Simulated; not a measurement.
# Sn3GeSe4: levels at named points, part 4 of 4

Aim: the gap, band edges and levels at named points of Sn3GeSe4.

DFT PBE+D3(BJ), scalar-relativistic, plane waves, PAW. The steps go on from the part before.

**6. Band edges over the whole zone**

input.yaml reads:

```yaml
crystal:
  lattice:
    - [11.3900583387, -0.0054617145, 0.0]
    - [-0.0040004729, 8.2126394285, 0.0]
    - [0.0, 0.0, 4.3907782758]
  atoms:
    - { symbol: Ge, position: [0.131778745, 0.1259859553, 0.1229026891] }
    - { symbol: Sn, position: [0.1159671094, 0.6255059214, 0.0987582189] }
    - { symbol: Ge, position: [0.368221255, 0.3740140447, 0.6229026891] }
    - { symbol: Sn, position: [0.3840328906, 0.8744940786, 0.5987582189] }
    - { symbol: Sn, position: [0.6164397988, 0.1263668304, 0.404587023] }
    - { symbol: Sn, position: [0.6158412044, 0.6231529548, 0.4016169418] }
    - { symbol: Sn, position: [0.8835602012, 0.3736331696, 0.904587023] }
    - { symbol: Sn, position: [0.8841587956, 0.8768470452, 0.9016169418] }
    - { symbol: Se, position: [0.3546083019, 0.1322125464, 0.0177291801] }
    - { symbol: Se, position: [0.356401986, 0.6168185996, 0.0117945345] }
    - { symbol: Se, position: [0.1453916981, 0.3677874536, 0.5177291801] }
    - { symbol: Se, position: [0.143598014, 0.8831814004, 0.5117945345] }
    - { symbol: Se, position: [0.8580167235, 0.1253422212, 0.4694598343] }
    - { symbol: Se, position: [0.8576887798, 0.6250107286, 0.4731515782] }
    - { symbol: Se, position: [0.6419832765, 0.3746577788, 0.9694598343] }
    - { symbol: Se, position: [0.6423112202, 0.8749892714, 0.9731515782] }
basis:
  ecutwfc: 420
kpoints:
  mp_grid: { grid: [4, 6, 8] }
  band_path: { path: [VBM, CBM], npoints: 2 }
hamiltonian:
  xc: pbe
  dispersion: d3bj
scf:
  occupations: { method: gaussian, width: 0.02 }
output:
  forces: true
  stress: true
  eigenvalues: true
```

Run with:

```bash
$ dft run input.yaml --threads 4 --pin off --max-ram 10240MiB --backend cpu --events-out ev --progress --plain --runs-dir out
```

The log of the run, shortened:

```text
Warning: RAYON_NUM_THREADS=4 ignored (pool sized by the plan → 4); use --threads N
[...]
Pseudopotentials: kind: paw
Pseudopotential: Ge, paw, valence charge 14, recommended cutoff 420 eV (normal), Ge.paw
Pseudopotential: Sn, paw, valence charge 14, recommended cutoff 420 eV (normal), Sn.paw
Pseudopotential: Se, paw, valence charge 16, recommended cutoff 420 eV (normal), Se.paw
Functional definition: PBE
[...]
Crystal: 16 atoms, lattice volume = 410.724 Å³
[...]
WARN: dispersion: an atom stands within reach of a switch of its C6 between two reference coordination numbers of its element: through that C6 alone, e_disp changes by 0.025 eV or more while the distances to its neighbours run over a stretch of 0.05 Å that contains this geometry (sites [...]
  atom   2  Sn    -0.00082661    -0.00086676     0.00100515
  atom   3  Ge     0.00326636     0.00152947     0.00241995
  atom   4  Sn     0.00082661     0.00086676     0.00100515
  atom   5  Sn    -0.00304144     0.00110534    -0.00055097
  atom   6  Sn    -0.00246213    -0.00073181    -0.00322690
  atom   7  Sn     0.00304144    -0.00110534    -0.00055097
  atom   8  Sn     0.00246213     0.00073181    -0.00322690
[...]
--- Stress (GPa, compression-positive) ---
       -0.002782       0.004964       0.000000
        0.004964       0.010406       0.000000
        0.000000       0.000000       0.027728
  P = ⅓ Tr σ = 0.0118 GPa (0.118 kbar)
--- Band table (eV; the first three rows and the last of 70) ---
[...]
```

Run time: 14 min. Hardware: 4 threads of Intel Xeon at 2.70GHz, shared host; peak memory 3.2 GiB.

**7. Levels with PBE+D3(BJ)**

input.yaml: that of step 6 with these lines changed.

```diff
@@ -26,3 +26,5 @@
   mp_grid: { grid: [4, 6, 8] }
-  band_path: { path: [VBM, CBM], npoints: 2 }
+  band_path:
+    path: [[0.0, 0.0, 0.0], [0.0, 0.0, 0.356771], [0.010417, 0.333333, 0.0]]
+    npoints: 1
 hamiltonian:
@@ -32,2 +34,3 @@
   occupations: { method: gaussian, width: 0.02 }
+  n_extra_bands: 11
 output:
@@ -36 +39,5 @@
   eigenvalues: true
+  write_density: true
+  write_potential: true
+  elf: true
+  volumetric_format: npy
```

Run with:

```bash
$ dft run input.yaml --threads 4 --pin off --max-ram 10240MiB --backend cpu --events-out ev --progress --plain --runs-dir out
```

The log of the run, shortened:

```text
Warning: RAYON_NUM_THREADS=4 ignored (pool sized by the plan → 4); use --threads N
scf.n_extra_bands = 11 over 120 filled bands (N_el = 240.0): the run solves 131 bands
[...]
Pseudopotentials: kind: paw
Pseudopotential: Ge, paw, valence charge 14, recommended cutoff 420 eV (normal), Ge.paw
Pseudopotential: Sn, paw, valence charge 14, recommended cutoff 420 eV (normal), Sn.paw
Pseudopotential: Se, paw, valence charge 16, recommended cutoff 420 eV (normal), Se.paw
Functional definition: PBE
[...]
Crystal: 16 atoms, lattice volume = 410.724 Å³
[...]
WARN: dispersion: an atom stands within reach of a switch of its C6 between two reference coordination numbers of its element: through that C6 alone, e_disp changes by 0.025 eV or more while the distances to its neighbours run over a stretch of 0.05 Å that contains this geometry (sites [...]
  atom   2  Sn    -0.00081959    -0.00086941     0.00100241
  atom   3  Ge     0.00326201     0.00153454     0.00242770
  atom   4  Sn     0.00081959     0.00086941     0.00100241
  atom   5  Sn    -0.00304143     0.00110229    -0.00054811
  atom   6  Sn    -0.00245467    -0.00073049    -0.00322344
  atom   7  Sn     0.00304143    -0.00110229    -0.00054811
  atom   8  Sn     0.00245467     0.00073049    -0.00322344
[...]
--- Stress (GPa, compression-positive) ---
       -0.002807       0.004963       0.000000
        0.004963       0.010386       0.000000
        0.000000       0.000000       0.027737
  P = ⅓ Tr σ = 0.0118 GPa (0.118 kbar)
--- Band table (eV; the first three rows and the last of 70) ---
[...]
```

Run time: 2.5 min. Hardware: 4 threads of Intel Xeon at 2.70GHz, shared host; peak memory 3 GiB.

Levels at named points, in eV from the top of the last band filled by count:

```
  point  band 118  band 119  band 120  band 121  band 122  band 123
      Γ     -0.86     -0.82     -0.57      0.56      0.91      0.91
   top*     -0.77     -0.51      0.00      0.80      1.28      1.30
bottom*     -0.78     -0.70     -0.26      0.50      0.75      1.18
```

* Points where the relaxation's level has its edges, typed into the path; another level's edges can lie beside them.

**8. All levels side by side**

```
     level  k mesh  gap (eV)  least direct gap (eV)              top at           bottom at  CPU time (s)
PBE+D3(BJ)   4×6×8      0.50                   0.76  (0.00, 0.00, 0.36)  (0.01, 0.33, 0.00)           590
```

Gaps are by band count over the mesh and the named points; a gap of 0 means that the bands overlap or touch.

**9. Summary of results**

The summary covers parts 1 to 4. Changes of volume or cell count from the first structure of part 1.

| quantity | value |
| --- | --- |
| relaxed cell | a = 8.213 Å, b = 4.391 Å, c = 11.390 Å, α = 90.00°, β = 90.06°, γ = 90.00° |
| space group (0.01 Å) | P2_1 (No. 4) |
| volume | 25.67 Å³/atom |
| gap, PBE+D3(BJ) | 0.50 eV, indirect |

In words: The volume hardly moved (+0.3 %). The shape changed too: the edges of the input's cell moved by +1.1, -0.6, -0.2 %. At PBE+D3(BJ) the gap is 0.50 eV, from (0.00, 0.00, 0.36) to (0.01, 0.33, 0.00). The log warns that the dispersion term switches its coefficients with the atoms' coordination near these geometries, so kinks or extra dips may come from it and not from the bonding.

These are semilocal Kohn-Sham gaps, which aren't the measured quantity. Such gaps usually fall short of the measured ones.
